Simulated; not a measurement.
# BiP3: structure types compared

Aim: relax 2 candidate structures of BiP3 by the same steps and rank them by energy.

Computed with an electronic-structure code (DFT PBE, scalar-relativistic, plane waves, PAW, unless a step's input says otherwise).

## 1. Starting point

It takes space group Pm-3m (No. 221, cubic). The conventional cell has a = 4.319 Å, b = 4.319 Å, c = 4.319 Å, α = 90.00°, β = 90.00°, γ = 90.00°. Bi (site symmetry m-3m) is surrounded by 12 P at 3.05 Å. P (site symmetry 4/mmm) is surrounded by 4 Bi at 3.05 Å and 8 P at 3.05 Å.

As a file:

```cif
data_structure
_symmetry_space_group_name_H-M 'P 1'
_symmetry_Int_Tables_number 1
_cell_length_a 4.3194
_cell_length_b 4.3194
_cell_length_c 4.3194
_cell_angle_alpha 90.000
_cell_angle_beta 90.000
_cell_angle_gamma 90.000
_cell_volume 80.59
loop_
_atom_site_label
_atom_site_type_symbol
_atom_site_fract_x
_atom_site_fract_y
_atom_site_fract_z
_atom_site_occupancy
Bi1 Bi 0.00000 0.00000 0.00000 1
P1 P 0.00000 0.50000 0.50000 1
P2 P 0.50000 0.00000 0.50000 1
P3 P 0.50000 0.50000 0.00000 1
```

This is candidate A: Cu3Au (L1_2) type (Pm-3m, No. 221).

## 2. Quick check of gap, pressure and forces (candidate A)

input.yaml reads:

```yaml
crystal:
  lattice:
    - [4.3194225897, 0.0, 0.0]
    - [0.0, 4.3194225897, 0.0]
    - [0.0, 0.0, 4.3194225897]
  atoms:
    - { symbol: Bi, position: [0.0, 0.0, 0.0] }
    - { symbol: P, position: [0.0, 0.5, 0.5] }
    - { symbol: P, position: [0.5, 0.0, 0.5] }
    - { symbol: P, position: [0.5, 0.5, 0.0] }
basis:
  ecutwfc: 420
kpoints:
  mp_grid: { grid: [4, 4, 4] }
hamiltonian:
  xc: pbe
scf:
  occupations: { method: gaussian, width: 0.1 }
  lower_state_search: "off"
output:
  forces: true
  stress: true
  eigenvalues: true
```

The run is started by

```
$ dft run input.yaml --threads 1 --pin off --max-ram 2560MiB --backend cpu --events-out ev --progress --plain --runs-dir out
```

What it wrote, shortened:

```text
Warning: RAYON_NUM_THREADS=1 ignored (pool sized by the plan → 1); use --threads N
[...]
Pseudopotentials: kind: paw
Pseudopotential: Bi, paw, valence charge 15, recommended cutoff 420 eV (normal), Bi.paw
Pseudopotential: P, paw, valence charge 5, recommended cutoff 420 eV (normal), P.paw
Functional definition: PBE
[...]
Crystal: 4 atoms, lattice volume = 80.589 Å³
Basis set: ecut = 420 eV, 1575 PW (Γ), exchange–correlation on 60×60×60 points (8 copies of the dense FFT grid, shifted against one another)
Bands: 19, of which v1, the nominal top of the filled ones, is band 15 counted from 1 (14 counted from 0)
Symmetry: 48 space group operations
Space group: Pm-3m (ITA 221), of the structure as read, at distance tolerance 4.3e-5 Å
[...]
Entropy (-TS):   -0.023873 eV (-5.968 meV/atom)
Fermi energy:    10.093488 eV
[...]
--- Forces (eV/Å), atoms counted from 1 ---
  atom   1  Bi     0.00000000     0.00000000    -0.00000000
  atom   2  P      0.00000000     0.00000000     0.00000000
  atom   3  P      0.00000000    -0.00000000     0.00000000
  atom   4  P      0.00000000    -0.00000000    -0.00000000
[...]
--- Stress (GPa, compression-positive) ---
       -2.347588       0.000000       0.000000
       -0.000000      -2.347588       0.000000
        0.000000       0.000000      -2.347588
  P = ⅓ Tr σ = -2.3476 GPa (-23.476 kbar)
--- Band table (eV; the first three rows and the last of 10) ---
  k-point 0: bands = ["-13.1482", "-13.1482", "-13.1302", "-13.1302", "-13.1302", "-4.2974", "1.8526", "1.9162", "1.9162", "4.9013", "4.9013", "4.9013", "9.9594", "9.9594", "9.9594", "11.2214", "11.2214", "11.2214", "14.8592"]
[...]
```

Wall time 0.96 s (1 thread of Arm Neoverse V2, shared host); peak memory 0.3 GiB.

Read-out: pressure -2.3 GPa, largest force 0.00 eV/Å, gap on this mesh none (metal). The gap decides the next run's mesh: 12×12×12 points.

## 3. Relaxing cell and atoms (candidate A)

input.yaml, as its differences from that of step 2:

```diff
@@ -13,3 +13,3 @@
 kpoints:
-  mp_grid: { grid: [4, 4, 4] }
+  mp_grid: { grid: [12, 12, 12] }
 hamiltonian:
@@ -18,3 +18,2 @@
   occupations: { method: gaussian, width: 0.1 }
-  lower_state_search: "off"
 output:
@@ -23 +22,6 @@
   eigenvalues: true
+relax:
+  adjacent_minimum: "off"
+  f_tol: 0.01
+  max_steps: 80
+  cell: { stress_tol: 0.05 }
```

The run is started by

```
$ dft run input.yaml --threads 1 --pin off --max-ram 2560MiB --backend cpu --events-out ev --progress --plain --runs-dir out
```

What it wrote:

```text
Warning: RAYON_NUM_THREADS=1 ignored (pool sized by the plan → 1); use --threads N
Engine: dft, aarch64-unknown-linux-gnu
[... 4 set-up lines as earlier in the session ...]
  parameter kappa = 0.804
  parameter beta = 0.06672455060314922
  exchange = pbe_x(kappa = kappa, mu = beta*pi^2/3)
  correlation = pbe_c(beta = beta)
Crystal: 4 atoms, lattice volume = 80.589 Å³
Basis set: ecut = 420 eV, 1575 PW (Γ), exchange–correlation on 60×60×60 points (8 copies of the dense FFT grid, shifted against one another)
Bands: 19, of which v1, the nominal top of the filled ones, is band 15 counted from 1 (14 counted from 0)
[... 2 set-up lines as earlier in the session ...]
k-points: 84 of 1728
Non-local potential: Bi, projectors of the file, l = 0: 2, l = 1: 2, l = 2: 2, l = 3: 2
Non-local potential: P, projectors of the file, l = 0: 2, l = 1: 2, l = 2: 2
PAW form: soft (Blöchl's): semilocal exchange-correlation on the pseudo side does not see the compensation charge
PAW one-centre angular grid: Bi, 590 points (default); XC on 64 Gauss nodes
PAW one-centre angular grid: P, 110 points (default); XC on 64 Gauss nodes
Initial density: superposition of atomic densities (neutral atoms: chi_scale 0, normalization atom), corrected by the library's trained network
Initial wavefunctions: pseudopotential atomic-orbital guess
Functional: x = pbe(κ = 0.804, μ = 0.2195149727645171), c = pbe(β = 0.06672455060314922)
SCF iter   1: F=—  HF=-14660.332786 eV  |F-HF|=—  |Δ(HF+E_count)|=         —  Δρ=2.30e-3  dr2=3.58e-3  ethr=1.77e-3  ⟨swp⟩=7.1  Hψ=9065  notcnv=0
preconditioner: auto → Kerker (q_TF=auto, 2.314 Å⁻¹)  [metal: Δε(μ)=0.011 eV  Ē_g=7.210 eV  σ=0.100 eV  W_gap=0.06  n_scr=18 (ndim 8)  ℏωp=18.5 eV  f_vac=0.000  D(μ)=2.57/eV (n_scr^D=18)]
SCF iter   2: F=—  HF=-14660.331441 eV  |F-HF|=—  |Δ(HF+E_count)|=   1.34e-3  Δρ=1.17e-3  dr2=9.55e-4  ethr=1.19e-5  ⟨swp⟩=2.7  Hψ=3684  notcnv=0
SCF iter   3: F=—  HF=-14660.331544 eV  |F-HF|=—  |Δ(HF+E_count)|=   1.03e-4  Δρ=2.06e-4  dr2=3.27e-5  ethr=3.18e-6  ⟨swp⟩=2.1  Hψ=2168  notcnv=0
SCF iter   4: F=—  HF=-14660.331503 eV  |F-HF|=—  |Δ(HF+E_count)|=   4.08e-5  Δρ=6.66e-5  dr2=4.25e-6  ethr=1.09e-7  ⟨swp⟩=2.7  Hψ=2905  notcnv=0
SCF iter   5: F=—  HF=-14660.331503 eV  |F-HF|=—  |Δ(HF+E_count)|=   1.46e-8  Δρ=2.32e-5  dr2=3.56e-7  ethr=1.42e-8  ⟨swp⟩=2.2  Hψ=2861  notcnv=0
SCF iter   6: F=-14660.331503 eV  HF=-14660.331503 eV  |F-HF|=6.73e-11  |Δ(HF+E_count)|=   2.50e-8  Δρ=4.96e-6  dr2=1.48e-8  ethr=3.33e-10  ⟨swp⟩=7.9  Hψ=7451  notcnv=0
SCF 1 converged in 6 iterations: F = -14660.331503 eV  dr2 = 1.48e-8
relax step   1: F+E_penalty+E_count = -14660.33150332 eV  Δ(F+E_penalty+E_count) = +0.000e0 eV  max|allowed force component| = 2.459e-29 eV/Å  Δτ_max = 0.0000 Å  P = -2.717 GPa  Ω = 80.589 Å³  (6 SCF iters, dr2 threshold 1.00e-7 eV, accepted)
Crystal: 4 atoms, lattice volume = 75.608 Å³
Basis set: ecut = 420 eV, 1419 PW (Γ), exchange–correlation on 60×60×60 points (8 copies of the dense FFT grid, shifted against one another)
Initial density: handed on by an earlier stage of this run
Initial wavefunctions: those handed on with the density
iter 1 solved again at ethr=2.07e-6 eV; its pass at ethr=3.10e-3 eV (dr2=6.21e-4 eV) is discarded
SCF iter   1: F=—  HF=-14660.345279 eV  |F-HF|=—  |Δ(HF+E_count)|=         —  Δρ=9.18e-4  dr2=6.94e-4  ethr=2.07e-6  ⟨swp⟩=3.6  Hψ=12471  notcnv=0
preconditioner: auto → Kerker (q_TF=auto, 2.339 Å⁻¹)  [metal: Δε(μ)=0.005 eV  Ē_g=13.264 eV  σ=0.100 eV  W_gap=0.03  n_scr=18 (ndim 8)  ℏωp=23.4 eV  f_vac=0.000  D(μ)=2.65/eV (n_scr^D=18)]
SCF iter   2: F=—  HF=-14660.345165 eV  |F-HF|=—  |Δ(HF+E_count)|=   1.15e-4  Δρ=5.59e-4  dr2=2.50e-4  ethr=2.07e-6  ⟨swp⟩=1.2  Hψ=1628  notcnv=0
SCF iter   3: F=—  HF=-14660.345124 eV  |F-HF|=—  |Δ(HF+E_count)|=   4.08e-5  Δρ=9.90e-5  dr2=8.10e-6  ethr=8.34e-7  ⟨swp⟩=2.3  Hψ=2421  notcnv=0
SCF iter   4: F=-14660.345126 eV  HF=-14660.345126 eV  |F-HF|=4.84e-8  |Δ(HF+E_count)|=   2.39e-6  Δρ=2.22e-5  dr2=3.74e-7  ethr=1.33e-9  ⟨swp⟩=5.9  Hψ=8931  notcnv=0
SCF 2 converged in 4 iterations: F = -14660.345126 eV  dr2 = 3.74e-7
relax step   2: F+E_penalty+E_count = -14660.34512627 eV  Δ(F+E_penalty+E_count) = -1.362e-2 eV  max|allowed force component| = 8.743e-30 eV/Å  Δτ_max = 0.0000 Å  P = +2.174 GPa  Ω = 75.608 Å³  energy of the carried Pulay correction = +1.022e-3 eV  (4 SCF iters, dr2 threshold 4.00e-7 eV, accepted)
Crystal: 4 atoms, lattice volume = 77.744 Å³
Basis set: ecut = 420 eV, 1503 PW (Γ), exchange–correlation on 60×60×60 points (8 copies of the dense FFT grid, shifted against one another)
iter 1 solved again at ethr=4.30e-7 eV; its pass at ethr=3.10e-3 eV (dr2=1.29e-4 eV) is discarded
SCF iter   1: F=—  HF=-14660.358068 eV  |F-HF|=—  |Δ(HF+E_count)|=         —  Δρ=4.16e-4  dr2=1.52e-4  ethr=4.30e-7  ⟨swp⟩=3.3  Hψ=12462  notcnv=0
preconditioner: auto → Kerker (q_TF=auto, 2.328 Å⁻¹)  [metal: Δε(μ)=0.007 eV  Ē_g=7.368 eV  σ=0.100 eV  W_gap=0.04  n_scr=18 (ndim 8)  ℏωp=18.8 eV  f_vac=0.000  D(μ)=2.64/eV (n_scr^D=18)]
SCF iter   2: F=—  HF=-14660.358011 eV  |F-HF|=—  |Δ(HF+E_count)|=   5.73e-5  Δρ=2.51e-4  dr2=5.32e-5  ethr=4.30e-7  ⟨swp⟩=1.1  Hψ=1607  notcnv=0
SCF iter   3: F=—  HF=-14660.358008 eV  |F-HF|=—  |Δ(HF+E_count)|=   2.67e-6  Δρ=4.35e-5  dr2=1.54e-6  ethr=1.77e-7  ⟨swp⟩=2.5  Hψ=2423  notcnv=0
SCF iter   4: F=-14660.358009 eV  HF=-14660.358009 eV  |F-HF|=1.59e-8  |Δ(HF+E_count)|=   5.10e-7  Δρ=9.50e-6  dr2=7.38e-8  ethr=1.33e-9  ⟨swp⟩=7.4  Hψ=8013  notcnv=0
SCF 3 converged in 4 iterations: F = -14660.358009 eV  dr2 = 7.38e-8
relax step   3: F+E_penalty+E_count = -14660.35800855 eV  Δ(F+E_penalty+E_count) = -1.288e-2 eV  max|allowed force component| = 2.613e-30 eV/Å  Δτ_max = 0.0000 Å  P = -0.121 GPa  Ω = 77.744 Å³  energy of the carried Pulay correction = +5.760e-4 eV  (4 SCF iters, dr2 threshold 4.00e-7 eV, accepted)
Crystal: 4 atoms, lattice volume = 77.628 Å³
iter 1 solved again at ethr=2.04e-9 eV; its pass at ethr=3.10e-3 eV (dr2=6.12e-7 eV) is discarded
SCF iter   1: F=—  HF=-14660.358111 eV  |F-HF|=—  |Δ(HF+E_count)|=         —  Δρ=2.45e-5  dr2=4.58e-7  ethr=2.04e-9  ⟨swp⟩=4.1  Hψ=11892  notcnv=0
preconditioner: auto → Kerker (q_TF=auto, 2.328 Å⁻¹)  [metal: Δε(μ)=0.006 eV  Ē_g=7.376 eV  σ=0.100 eV  W_gap=0.03  n_scr=18 (ndim 8)  ℏωp=18.8 eV  f_vac=0.000  D(μ)=2.64/eV (n_scr^D=18)]
SCF iter   2: F=—  HF=-14660.358078 eV  |F-HF|=—  |Δ(HF+E_count)|=   3.29e-5  Δρ=1.46e-5  dr2=1.60e-7  ethr=1.53e-9  ⟨swp⟩=1.0  Hψ=1598  notcnv=0
SCF iter   3: F=-14660.358078 eV  HF=-14660.358078 eV  |F-HF|=5.35e-10  |Δ(HF+E_count)|=   1.22e-8  Δρ=1.70e-6  dr2=1.48e-9  ethr=1.22e-10  ⟨swp⟩=5.0  Hψ=8021  notcnv=0
SCF 4 converged in 3 iterations: F = -14660.358078 eV  dr2 = 1.48e-9
relax step   4: F+E_penalty+E_count = -14660.35807773 eV  Δ(F+E_penalty+E_count) = -6.919e-5 eV  max|allowed force component| = 5.169e-30 eV/Å  Δτ_max = 0.0000 Å  P = -0.005 GPa  Ω = 77.628 Å³  energy of the carried Pulay correction = +5.999e-4 eV  (3 SCF iters, dr2 threshold 3.65e-8 eV, accepted)
Initial wavefunctions: pseudopotential atomic-orbital guess (no wavefunctions were taken with the density)
iter 1 solved again at ethr=1.91e-7 eV; its pass at ethr=3.10e-3 eV (dr2=5.73e-5 eV) is discarded
SCF iter   1: F=—  HF=-14660.357579 eV  |F-HF|=—  |Δ(HF+E_count)|=         —  Δρ=4.02e-5  dr2=2.24e-7  ethr=1.91e-7  ⟨swp⟩=4.0  Hψ=14546  notcnv=0
preconditioner: auto → Kerker (q_TF=auto, 2.328 Å⁻¹)  [metal: Δε(μ)=0.005 eV  Ē_g=7.376 eV  σ=0.100 eV  W_gap=0.03  n_scr=18 (ndim 8)  ℏωp=18.8 eV  f_vac=0.000  D(μ)=2.64/eV (n_scr^D=18)]
SCF iter   2: F=—  HF=-14660.357543 eV  |F-HF|=—  |Δ(HF+E_count)|=   3.65e-5  Δρ=2.06e-5  dr2=5.24e-8  ethr=7.48e-10  ⟨swp⟩=2.2  Hψ=2837  notcnv=0
SCF iter   3: F=—  HF=-14660.357543 eV  |F-HF|=—  |Δ(HF+E_count)|=   1.05e-7  Δρ=2.89e-6  dr2=1.20e-9  ethr=1.75e-10  ⟨swp⟩=2.4  Hψ=2827  notcnv=0
SCF iter   4: F=-14660.357543 eV  HF=-14660.357543 eV  |F-HF|=1.46e-11  |Δ(HF+E_count)|=   2.06e-9  Δρ=2.68e-7  dr2=3.31e-11  ethr=1.00e-12  ⟨swp⟩=7.1  Hψ=9382  notcnv=0
SCF 5 converged in 4 iterations: F = -14660.357543 eV  dr2 = 3.31e-11
relax step   5: F+E_penalty+E_count = -14660.35754286 eV  Δ(F+E_penalty+E_count) = +5.349e-4 eV  max|allowed force component| = 5.571e-30 eV/Å  Δτ_max = 0.0000 Å  P = -0.012 GPa  Ω = 77.628 Å³  stress off target by 1.16e-2 GPa  SCF on the basis re-selected at this cell (its energy is not comparable with the rows above)  (4 SCF iters)
basis re-selected at this cell: Δ(F+E_penalty+E_count) = +5.349e-4 eV, ΔP = -0.007 GPa vs the last step (what re-selecting the basis moved, of the pressure what is left beyond the Pulay correction that the steps carried, after the strain that the cell walked since its last selection, with what the two solves' SCF thresholds leave and, on support functions, any second-order correction that the steps lacked; it is no measure of the basis error at this ecutwfc). This SCF's stress stands 1.16e-2 GPa from its target on what of the cell is left free (relax.cell.stress_tol is 5.00e-2 GPa) and its largest allowed force component is 5.57e-30 eV/Å (relax.f_tol is 1.00e-2 eV/Å): within both
SCF converged after 4 iterations
Free energy (F): -14660.357543 eV
Harris-Foulkes:  -14660.357543 eV  (|F-HF|=1.46e-11)
Internal energy: -14660.344360 eV  (E = F + TS)
E sigma→0 (E₀):  -14660.350951 eV
Entropy (-TS):   -0.013183 eV (-3.296 meV/atom)
Fermi energy:    10.696267 eV
--- Per-component energies (eV) ---
  E_band       = -29.809787
  E_kinetic    = 504.343036
  E_local      = -1630.166851  (includes V_loc(G=0)·N_el)
  E_nonlocal   = 663.795245
  E_hartree    = 531.994357
  E_xc         = -332.783736
  E_vxc        = -322.878151  (∫ρ·V_xc dr)
  E_paw        = -12371.009513  (= ΣΔE_a)
  E_vpaw       = -308.891469  (= ΣTr[D̂ρ^β])
  E_aug_tail   = -0.000417  (compensation charges beyond the density's cutoff)
  E_ewald      = -2026.516482
  E_smearing   = -0.013183  (= −TS)
  E_closure    = 0.000000  (closes the sum)
  Σ components = -14660.357543   (vs F -14660.357543, Δ=0.00e0)
--- Forces (eV/Å), atoms counted from 1 ---
  atom   1  Bi     0.00000000     0.00000000     0.00000000
  atom   2  P     -0.00000000    -0.00000000    -0.00000000
  atom   3  P      0.00000000    -0.00000000    -0.00000000
  atom   4  P      0.00000000     0.00000000     0.00000000
  max |Σ_I F_I| component: 2.96e-30 eV/Å
--- Stress (GPa, compression-positive) ---
       -0.011562      -0.000000       0.000000
       -0.000000      -0.011562       0.000000
        0.000000       0.000000      -0.011562
  P = ⅓ Tr σ = -0.0116 GPa (-0.116 kbar)
--- Band table (eV; the first three rows and the last of 84) ---
  k-point 0: bands = ["-12.5935", "-12.5935", "-12.5730", "-12.5730", "-12.5730", "-4.0451", "2.4813", "2.4978", "2.4978", "5.2536", "5.2536", "5.2536", "10.5187", "10.5187", "10.5187", "11.8331", "11.8331", "11.8331", "15.4581"]
  k-point 1: bands = ["-12.5933", "-12.5920", "-12.5736", "-12.5736", "-12.5730", "-3.9910", "2.0717", "2.5094", "2.5114", "5.3107", "5.3107", "5.7373", "10.3648", "10.4207", "10.4207", "11.5503", "11.7003", "11.7003", "15.5533"]
  k-point 2: bands = ["-12.5928", "-12.5879", "-12.5752", "-12.5752", "-12.5729", "-3.8294", "1.2355", "2.5494", "2.5694", "5.4815", "5.4815", "6.7624", "9.9957", "10.0311", "10.0311", "10.9351", "11.5781", "11.5781", "15.4833"]
  k-point 83: bands = ["-12.5935", "-12.5935", "-12.5935", "-12.5571", "-12.5571", "-0.2157", "0.8320", "0.8320", "0.8320", "4.0588", "4.0588", "4.0588", "4.5632", "13.4112", "13.4112", "13.4112", "13.8394", "13.8394", "16.6683"]
--- Relaxed structure (4 steps of the walk, 4 accepted, 1 SCFs on fresh bases) ---
  F+E_penalty+E_count = -14660.35754286 eV   max|allowed force component| = 5.571e-30 eV/Å   (the final SCF, on the basis selected at the relaxed cell)
  cell:  # Å, volume = 77.6284 Å³
    - [4.265863520712089, 1.5407439555097887e-33, -1.283953296258157e-34]
    - [2.246918268451775e-34, 4.265863520712089, 0.0]
    - [8.9876730738071e-34, 0.0, 4.265863520712089]
  atoms:
    - { symbol: Bi, position: [-6.985401829869026e-34, 2.972511416965955e-35, 5.945022833931147e-35] }
    - { symbol: P, position: [7.877155254958284e-34, 0.49999999999999994, 0.49999999999999994] }
    - { symbol: P, position: [0.49999999999999994, 8.917534250896403e-35, 0.49999999999999994] }
    - { symbol: P, position: [0.49999999999999994, 0.49999999999999994, 5.945022833930977e-35] }
```

It took 29 s on 1 thread of Arm Neoverse V2, shared host; peak memory 0.4 GiB.

Step by step:

| step | energy from step 1 (eV/cell) | largest force component (eV/Å) | pressure (GPa) | volume (Å³) |
| --- | --- | --- | --- | --- |
| 1 | 0.0000 | 0.0000 | -2.72 | 80.59 |
| 2 | -0.0136 | 0.0000 | 2.17 | 75.61 |
| 3 | -0.0265 | 0.0000 | -0.12 | 77.74 |
| 4 | -0.0266 | 0.0000 | 0.00 | 77.63 |
| 5 | -0.0260 | 0.0000 | -0.01 | 77.63 |

Step 1 is the start. Step 5 repeats the geometry before it on a plane-wave basis chosen anew for that cell, so its energy need not be comparable with the rows above.

|  | before | after | change |
| --- | --- | --- | --- |
| a (Å) | 4.319 | 4.266 | -1.2 % |
| b (Å) | 4.319 | 4.266 | -1.2 % |
| c (Å) | 4.319 | 4.266 | -1.2 % |
| volume (Å³/atom) | 20.15 | 19.41 | -3.7 % |
| shortest distance (Å) | 3.054 | 3.016 | -1.2 % |
| space group (0.01 Å) | Pm-3m | Pm-3m | same |

The run keeps the 48 symmetry operations of the start, so it could not have lowered the symmetry.

## 4. Reference for the rattle test (candidate A)

input.yaml reads:

```yaml
crystal:
  lattice:
    - [-4.2658635207, 0.0, 0.0]
    - [0.0, 0.0, -4.2658635207]
    - [0.0, -8.5317270414, 0.0]
  atoms:
    - { symbol: Bi, position: [1.0, 1.0, 1.0] }
    - { symbol: Bi, position: [1.0, 1.0, 0.5] }
    - { symbol: P, position: [1.0, 0.5, 0.75] }
    - { symbol: P, position: [1.0, 0.5, 0.25] }
    - { symbol: P, position: [0.5, 0.5, 1.0] }
    - { symbol: P, position: [0.5, 0.5, 0.5] }
    - { symbol: P, position: [0.5, 1.0, 0.75] }
    - { symbol: P, position: [0.5, 1.0, 0.25] }
basis:
  ecutwfc: 420
kpoints:
  mp_grid: { grid: [6, 6, 4] }
hamiltonian:
  xc: pbe
scf:
  occupations: { method: gaussian, width: 0.1 }
output:
  forces: true
  stress: true
  eigenvalues: true
```

The run is started by

```
$ dft run input.yaml --threads 1 --pin off --max-ram 2560MiB --backend cpu --events-out ev --progress --plain --runs-dir out
```

What it wrote, shortened:

```text
[...]
SCF converged after 7 iterations
Free energy (F): -29320.722251 eV
[...]
E sigma→0 (E₀):  -29320.705402 eV
Entropy (-TS):   -0.033699 eV (-4.212 meV/atom)
Fermi energy:    10.744795 eV
[...]
--- Forces (eV/Å), atoms counted from 1 ---
  atom   1  Bi    -0.00000000     0.00000000     0.00000000
  atom   2  Bi    -0.00000000     0.00000000     0.00000000
  atom   3  P      0.00000000     0.00000000     0.00000000
[...]
  atom   5  P      0.00000000    -0.00000000     0.00000000
  atom   6  P      0.00000000     0.00000000     0.00000000
  atom   7  P      0.00000000     0.00000000     0.00000000
  atom   8  P      0.00000000     0.00000000     0.00000000
[...]
--- Stress (GPa, compression-positive) ---
       -0.397580       0.000000      -0.000000
        0.000000       0.820193       0.000000
       -0.000000       0.000000      -0.397580
  P = ⅓ Tr σ = 0.0083 GPa (0.083 kbar)
--- Band table (eV; the first three rows and the last of 30) ---
[...]
```

Wall time 8.4 s (1 thread of Arm Neoverse V2, shared host); peak memory 0.43 GiB.

The cell is 2 times the relaxed one, so that distortions of longer period can show.

(Part 1 of 4 ends here.)
